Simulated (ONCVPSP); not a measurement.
**Copper: generating and testing an ONCV potential**

Aim: build the potential from the settings below, then test how well it stands in for the atom: other configurations, scattering, ghost states and the plane-wave cutoff that it needs.

Program: ONCVPSP 4.0.1. Reference atom: LDA (Perdew-Wang 92), scalar-relativistic, spherical and spin-unpolarised. All values are calculated.

## Step 1: The design

The settings as typed:

| Item | Value |
| --- | --- |
| element | copper (Cu, Z = 29) |
| type | optimised norm-conserving Vanderbilt (ONCV) |
| frozen core | [Ne] |
| valence charge | 19 |
| reference configuration | 3s2 3p6 3d9 (charge +2) |
| partial waves | 3s: rc 0.90 bohr, ncon 3, nbas 8, qcut 10.2 1/bohr, 1 projector; 3p: rc 0.80 bohr, ncon 4, nbas 7, qcut 10.9 1/bohr, 2 projectors, debl 2.2 Ha; 3d: rc 0.95 bohr, ncon 3, nbas 8, qcut 18 1/bohr, 2 projectors, debl 1 Ha |
| local potential | polynomial inside 0.70 bohr (lpopt 5, dvloc0 3 Ha) |
| core correction | Teter function, fcfact 2.25, rcfact 1.35 |

## Step 2: The generation run

The input, Cu.dat:

```
# ATOM AND REFERENCE CONFIGURATION
# atsym  z   nc   nv     iexc    psfile
  Cu 29.00    3    3  -001012      upf
#
#   n    l    f
    1    0    2.00
    2    0    2.00
    2    1    6.00
    3    0    2.00
    3    1    6.00
    3    2    9.00
#
# PSEUDOPOTENTIAL AND OPTIMIZATION
# lmax
    2
#
#   l,   rc,      ep,       ncon, nbas, qcut
    0    0.90    0.00    3    8   10.20
    1    0.80    0.00    4    7   10.90
    2    0.95    0.00    3    8   18.00
#
# LOCAL POTENTIAL
# lloc, lpopt,  rc(5),   dvloc0
    4    5    0.70    3.00
#
# VANDERBILT-KLEINMAN-BYLANDER PROJECTORs
# l, nproj, debl
    0    1    0.60
    1    2    2.20
    2    2    1.00
#
# MODEL CORE CHARGE
# icmod, fcfact, rcfact
    3    2.25    1.35
#
# LOG DERIVATIVE ANALYSIS
# epsh1, epsh2, depsh
   -7.00    5.00    0.04
#
# OUTPUT GRID
# rlmax, drl
    6.00    0.01
#
# TEST CONFIGURATIONS
# ncnf
    4
# nvcnf
#   n    l    f
    4
    3    0    2.00
    3    1    6.00
    3    2   10.00
    4    0    1.00
#
    3
    3    0    2.00
    3    1    6.00
    3    2   10.00
#
    3
    3    0    2.00
    3    1    6.00
    3    2    8.00
#
    4
    3    0    2.00
    3    1    5.00
    3    2   10.00
    4    0    1.00
#
```

Started as:

```bash
$ oncvpsp.x < Cu.dat > Cu.out
```

The output, Cu.out (without the consistency checks and plot data):

```text
ONCVPSP  (Optimized Norm-Conservinng Vanderbilt PSeudopotential)
scalar-relativistic version 4.0.1

#   n    l    f        energy (Ha)
    1    0    2.00    -3.2556607E+02
    2    0    2.00    -3.9917286E+01
    2    1    6.00    -3.4626004E+01
    3    0    2.00    -5.1374196E+00
    3    1    6.00    -3.5857915E+00
    3    2    9.00    -1.1019525E+00

Reference configufation results
  iterations    24
  all-electron total energy (Ha)   -1.65115671D+03

Begin loop to  construct optimized pseudo wave functions
and semi-local pseudopoentials for all angular momenta

Calculating optimized projector #   1

 for l=   0

    Fraction of norm inside rc  0.784876
    Optimizing pswf for qcut=  10.19 a_B^-1,  ecut=  51.88 Ha
    Residual kinetic energy error=  3.72D-04 Ha

    Energy error per electron        Cutoff
         Ha          eV             Ha
         0.01000     0.27211       36.60
         0.00100     0.02721       47.11
         0.00010     0.00272      167.72
         0.00001     0.00027      363.79

WARNING wellstate: negative energy specified for n= 4 l=  1
WARNING scattering state with energy  0.25000000
WARNING will be used for the first projector

   Wellstate for l =  1  n =  5
     eigenvalue =   0.2500
     asymptotic potential =   0.7500
     half-point radius =  4.0153

Calculating optimized projector #   1

 for l=   1

    Fraction of norm inside rc  0.630354
    Optimizing pswf for qcut=  10.89 a_B^-1,  ecut=  59.31 Ha
    Residual kinetic energy error=  5.91D-04 Ha

    Energy error per electron        Cutoff
         Ha          eV             Ha
         0.01000     0.27211       33.80
         0.00100     0.02721       43.56
         0.00010     0.00272      196.08
         0.00001     0.00027      238.74

Calculating optimized projector #   2

 for l=   1

    Fraction of norm inside rc  0.019956
    Optimizing pswf for qcut=  10.89 a_B^-1,  ecut=  59.31 Ha
    Residual kinetic energy error=  4.05D-05 Ha

    Energy error per electron        Cutoff
         Ha          eV             Ha
         0.01000     0.27211       23.80
         0.00100     0.02721       33.71
         0.00010     0.00272       42.82
         0.00001     0.00027      111.08

WARNING wellstate: negative energy specified for n= 4 l=  2
WARNING scattering state with energy  0.25000000
WARNING will be used for the first projector

   Wellstate for l =  2  n =  4
     eigenvalue =   0.2500
     asymptotic potential =   0.7500
     half-point radius =  2.5082

Calculating optimized projector #   1

 for l=   2

    Fraction of norm inside rc  0.618001
    Optimizing pswf for qcut=  17.98 a_B^-1,  ecut= 161.69 Ha
    Residual kinetic energy error=  1.08D-07 Ha

    Energy error per electron        Cutoff
         Ha          eV             Ha
         0.01000     0.27211       94.05
         0.00100     0.02721      113.61
         0.00010     0.00272      128.73
         0.00001     0.00027      141.52

Calculating optimized projector #   2

 for l=   2

    Fraction of norm inside rc  0.072192
    Optimizing pswf for qcut=  17.98 a_B^-1,  ecut= 161.69 Ha
    Residual kinetic energy error=  3.05D-08 Ha

    Energy error per electron        Cutoff
         Ha          eV             Ha
         0.01000     0.27211       78.68
         0.00100     0.02721      101.79
         0.00010     0.00272      120.44
         0.00001     0.00027      135.66

Construct Vanderbilt / Kleinmman-Bylander projectors

B matrix Hermiticity error, ll=   1
   1   2   -3.9494E-04

  Orthonormal projector coefficients  1.0430E+01  2.0624E+00

B matrix Hermiticity error, ll=   2
   1   2    1.6802E-04

  Orthonormal projector coefficients -1.4918E+01 -3.4959E+00

Model core correction analysis
  based on d2Exc/dn_idn_j

d2excae - all-electron derivatives

   -4.148244D-02   -3.894531D-02   -3.016884D-02
   -3.894541D-02   -3.754169D-02   -2.964053D-02
   -3.016908D-02   -2.964068D-02   -2.786499D-02

d2excps - pseudofunction derivatives with no core correction

   -4.457015D-02   -4.158157D-02   -3.429648D-02
   -4.158173D-02   -4.004270D-02   -3.368498D-02
   -3.429673D-02   -3.368512D-02   -3.069770D-02

rms 2nd derivative error    3.407560E-03

rmatch, rhocmatch    0.3479   82.6628

Teter function model core charge with specified parameters

d2excps - pseudofunction derivatives with core correction

   -4.115781D-02   -3.954984D-02   -3.276468D-02
   -3.954987D-02   -3.858687D-02   -3.250378D-02
   -3.276485D-02   -3.250391D-02   -2.970575D-02

rms 2nd derivative error    1.977361E-03

Pseudoatom total energy -195.496533

Diagnostic tests using Vanderbilt-Kleinman-Bylander pseudopotentials
  1 or more projectors used as specified by nproj input data

   l    rcore       rmatch      e in        delta e   norm test  slope test

   0   0.9005441   0.9278866  -5.1374196   0.0001850   0.9999932   1.0000762

   1   0.8037914   0.8281963  -3.5857915  -0.0000635   1.0002228   1.0002999
   1   0.8037914   0.8281963   0.2500000   0.0000594   1.0005540   1.0005540

   2   0.9503571   0.9792120  -1.1019525  -0.0000138   1.0001545   1.0001446
   2   0.9503571   0.9792120   0.2500000  -0.0000220   1.0003431   1.0003431

 Testing for bound ghosts
   n   l    E NL Schr. Eq   E Basis Diag.   E Cutoff

   1   0       -5.137235       -5.137214    232.56

   2   1       -3.585855       -3.581892    343.54

   3   2       -1.101966       -1.085004    381.04

 Testing for highly-localized positive-energy ghosts
       l    <radius>/rc     E Basis Diag.   E Cutoff

Test configuration 0

   n   l     f        eae           eps        diff
   1   0  2.0000 -325.56606652
   2   0  2.0000  -39.91728589
   2   1  6.0000  -34.62600406
   3   0  2.0000   -5.13741963   -5.13723460    1.85D-04
   3   1  6.0000   -3.58579148   -3.58585497   -6.35D-05
   3   2  9.0000   -1.10195248   -1.10196628   -1.38D-05

    Total energies and differences
      AE_ref= -1.65115671D+03  AE_tst= -1.65115671D+03  dif=  0.00D+00
      PS_ref= -1.95496533D+02  PS_tst= -1.95496533D+02  dif=  6.82D-13
      PSP excitation error= -6.82D-13

Test configuration 1

   n   l     f        eae           eps        diff
   1   0  2.0000 -324.61996195
   2   0  2.0000  -38.96871653
   2   1  6.0000  -33.67802090
   3   0  2.0000   -4.19494765   -4.18938434    5.56D-03
   3   1  6.0000   -2.64713068   -2.64192629    5.20D-03
   3   2 10.0000   -0.19566612   -0.19081129    4.85D-03
   4   0  1.0000   -0.17853985   -0.18435483   -5.81D-03

    Total energies and differences
      AE_ref= -1.65115671D+03  AE_tst= -1.65226354D+03  dif= -1.11D+00
      PS_ref= -1.95496533D+02  PS_tst= -1.96611945D+02  dif= -1.12D+00
      PSP excitation error=  8.58D-03

Test configuration 2

   n   l     f        eae           eps        diff
   1   0  2.0000 -324.93950587
   2   0  2.0000  -39.27851046
   2   1  6.0000  -33.98869132
   3   0  2.0000   -4.51415194   -4.51344765    7.04D-04
   3   1  6.0000   -2.96742625   -2.96700163    4.25D-04
   3   2 10.0000   -0.51474213   -0.51475460   -1.25D-05

    Total energies and differences
      AE_ref= -1.65115671D+03  AE_tst= -1.65195377D+03  dif= -7.97D-01
      PS_ref= -1.95496533D+02  PS_tst= -1.96293685D+02  dif= -7.97D-01
      PSP excitation error=  8.50D-05

Test configuration 3

   n   l     f        eae           eps        diff
   1   0  2.0000 -326.33765681
   2   0  2.0000  -40.70874886
   2   1  6.0000  -35.41544802
   3   0  2.0000   -5.88589633   -5.88688411   -9.88D-04
   3   1  6.0000   -4.32660177   -4.32732527   -7.23D-04
   3   2  8.0000   -1.80999410   -1.80943961    5.54D-04

    Total energies and differences
      AE_ref= -1.65115671D+03  AE_tst= -1.64970991D+03  dif=  1.45D+00
      PS_ref= -1.95496533D+02  PS_tst= -1.94049824D+02  dif=  1.45D+00
      PSP excitation error=  8.72D-05

Test configuration 4

   n   l     f        eae           eps        diff
   1   0  2.0000 -325.36473794
   2   0  2.0000  -39.58919662
   2   1  6.0000  -34.31291538
   3   0  2.0000   -4.77724639   -4.76599602    1.13D-02
   3   1  5.0000   -3.22458660   -3.21298482    1.16D-02
   3   2 10.0000   -0.73536438   -0.72838417    6.98D-03
   4   0  1.0000   -0.51546968   -0.52650020   -1.10D-02

    Total energies and differences
      AE_ref= -1.65115671D+03  AE_tst= -1.64934312D+03  dif=  1.81D+00
      PS_ref= -1.95496533D+02  PS_tst= -1.93698868D+02  dif=  1.80D+00
      PSP excitation error=  1.59D-02
```

It took 3.2 s on 1 thread, shared host.

The projector energies used in the p channel were -3.586, 0.250 Ha; the program set a typed value aside. The projector energies used in the d channel were -1.102, 0.250 Ha; the program set a typed value aside.

All-electron and pseudo partial waves u(r) = r·R(r), from the program's wave files:

```csv
r (bohr),3d AE,3d PS,3s AE,3s PS
0.047,0.0182,0.0040,0.2625,0.1026
0.095,0.0978,0.0307,-0.3438,0.2101
0.142,0.2243,0.0950,-0.6793,0.3197
0.190,0.3757,0.2052,-0.6539,0.4367
0.237,0.5238,0.3501,-0.3946,0.5553
0.285,0.6608,0.5197,-0.0269,0.6785
0.332,0.7737,0.6867,0.3421,0.7979
0.380,0.8652,0.8382,0.6745,0.9145
0.427,0.9317,0.9538,0.9330,1.0186
0.475,0.9782,1.0319,1.1233,1.1093
0.522,1.0055,1.0709,1.2429,1.1785
0.570,1.0182,1.0795,1.3068,1.2257
0.617,1.0184,1.0668,1.3231,1.2475
0.665,1.0090,1.0414,1.3043,1.2456
0.712,0.9926,1.0113,1.2603,1.2219
0.760,0.9704,0.9792,1.1976,1.1779
0.807,0.9447,0.9480,1.1251,1.1181
0.855,0.9159,0.9166,1.0449,1.0440
0.902,0.8858,0.8858,0.9640,0.9640
0.950,0.8541,0.8539,0.8816,0.8816
0.997,0.8225,0.8224,0.8031,0.8032
1.045,0.7901,0.7900,0.7267,0.7267
1.092,0.7586,0.7585,0.6561,0.6562
1.140,0.7270,0.7268,0.5890,0.5890
1.187,0.6965,0.6964,0.5283,0.5283
1.235,0.6662,0.6661,0.4714,0.4715
```

Densities times 4π (e/bohr³); a dash where the program caps the true core:

```csv
r (bohr),pseudo valence,true core,model core
0.047,10.61,–,180.1
0.142,22.64,–,138.9
0.237,50.26,–,81.4
0.332,78.76,108.9,35.09
0.427,88.39,20.67,10.41
0.522,78.02,3.731,1.849
0.617,59.19,0.6575,0.128
0.712,41.16,0.1151,0.0002802
0.807,27.42,0.02015,0.003418
0.902,17.94,0.003526,0.0002203
0.997,11.67,0.0006209,0.0001427
1.092,7.625,0.0001115,8.386e-05
1.187,5.02,2.007e-05,1.541e-06
```

## Step 3: Transferability, from the output's test configurations

Energies count from the reference configuration 3s2 3p6 3d9; the error is all-electron less pseudo.

```tsv
valence configuration	charge	ΔE all-electron (eV)	error AE − PS (meV)
3s2 3p6 3d10 4s1	0	-30.118	+233
3s2 3p6 3d10	+1	-21.689	+2.3
3s2 3p6 3d8	+3	39.369	+2.4
3s2 3p5 3d10 4s1	+1	49.350	+433
```

## Step 4: Does it scatter like the atom?

Taken from the files of the generation run. The phase is arctan(r·R′/R) of the radial function R, unwrapped, with energies in Ha. A pole is an energy at which the radial function vanishes at the test radius. The pseudo phase is shifted by a multiple of π to meet the all-electron one at the reference energy. Levels narrower than the energy grid can be missing from the poles. The last column is the largest difference on the grid between −0.5 and +0.5 Ha.

```tsv
channel	radius (bohr)	reference (Ha)	poles AE	poles PS	window around the reference with phases within 0.05 rad (Ha)	largest difference near zero (rad)
s	0.91	-5.14	-1.59	-1.81	below 0.6	0.045
p	0.81	-3.59	2.33	2.33	the whole range	0.000
d	0.96	-1.10	1.40	1.40	the whole range	0.000
```

Phases (rad) along the scan:

```csv
E (Ha),s AE,s PS,d AE,d PS
-6.96,-0.546,-0.559,1.117,1.117
-6.32,-0.866,-0.870,1.071,1.071
-5.68,-1.083,-1.084,1.011,1.011
-5.04,-1.230,-1.230,0.928,0.928
-4.40,-1.333,-1.334,0.807,0.807
-3.76,-1.409,-1.412,0.619,0.619
-3.12,-1.468,-1.473,0.311,0.311
-2.48,-1.516,-1.524,-0.153,-0.153
-1.84,-1.556,-1.569,-0.652,-0.652
-1.20,-1.592,-1.610,-1.013,-1.013
-0.56,-1.624,-1.650,-1.238,-1.238
0.08,-1.653,-1.691,-1.383,-1.383
0.72,-1.682,-1.736,-1.486,-1.486
1.36,-1.711,-1.789,-1.566,-1.566
2.00,-1.740,-1.858,-1.633,-1.633
2.64,-1.771,-1.958,-1.694,-1.694
3.28,-1.804,-2.126,-1.755,-1.755
3.92,-1.841,-2.469,-1.819,-1.819
4.56,-1.884,-3.193,-1.893,-1.893
```

## Step 5: Plane-wave cutoff and ghosts

Read off the output, the cutoffs (Ha) at which the residual kinetic energy of the hardest occupied pseudo-wave falls to 1 and 0.1 mHa per electron: 114 Ha and 196 Ha.

The program's own ghost test: no bound ghost flagged; no localised positive-energy state flagged.

Cutoff (Ha) at which the first wave of each channel reaches a given error (Ha per electron):

```csv
error,s,p,d
1.0e-02,36.6,33.8,94.1
3.2e-03,42.2,38.4,104.0
1.0e-03,47.1,43.6,113.6
3.2e-04,54.3,108.9,121.3
1.0e-04,167.7,196.1,128.7
3.2e-05,254.4,221.1,135.6
1.0e-05,363.8,238.7,141.5
```

## Step 6: Outcome

```
                                                quantity                                     value
  cutoffs for 1 and 0.1 mHa per electron, occupied waves                         114 Ha and 196 Ha
                                            bound ghosts                                none found
                                          GHOST(+) flags                        none at low energy
                            largest test error (AE − PS)            +433 meV, for 3s2 3p5 3d10 4s1
largest phase difference near zero energy, channels read                                 0.045 rad
 rms error of d²Exc/dn², without and with the model core                         3.41 and 1.98 mHa
                 projector energies reset by the program  p: -3.586, 0.250 Ha; d: -1.102, 0.250 Ha
```

The worst unpolarised test, 3s2 3p5 3d10 4s1, is off by 433 meV on 49.3 eV; by total energies transferability rates as poor. That test lies far up in energy; among those under 40 eV, nearer to bonding, the largest error is 233 meV. The potential is very hard: the looser tolerance needs 114 Ha. At the looser tolerance the 3d wave is the slowest; 3s needs 47 Ha. No bound ghost shows below the valence levels. Near zero energy the largest phase difference among the channels read is 0.04 rad, in the s channel. In the s channel the atom's pole at -1.59 Ha sits lower, at -1.81 Ha, in the pseudo curve. These are tests on the free atom; a crystal test is still owed.
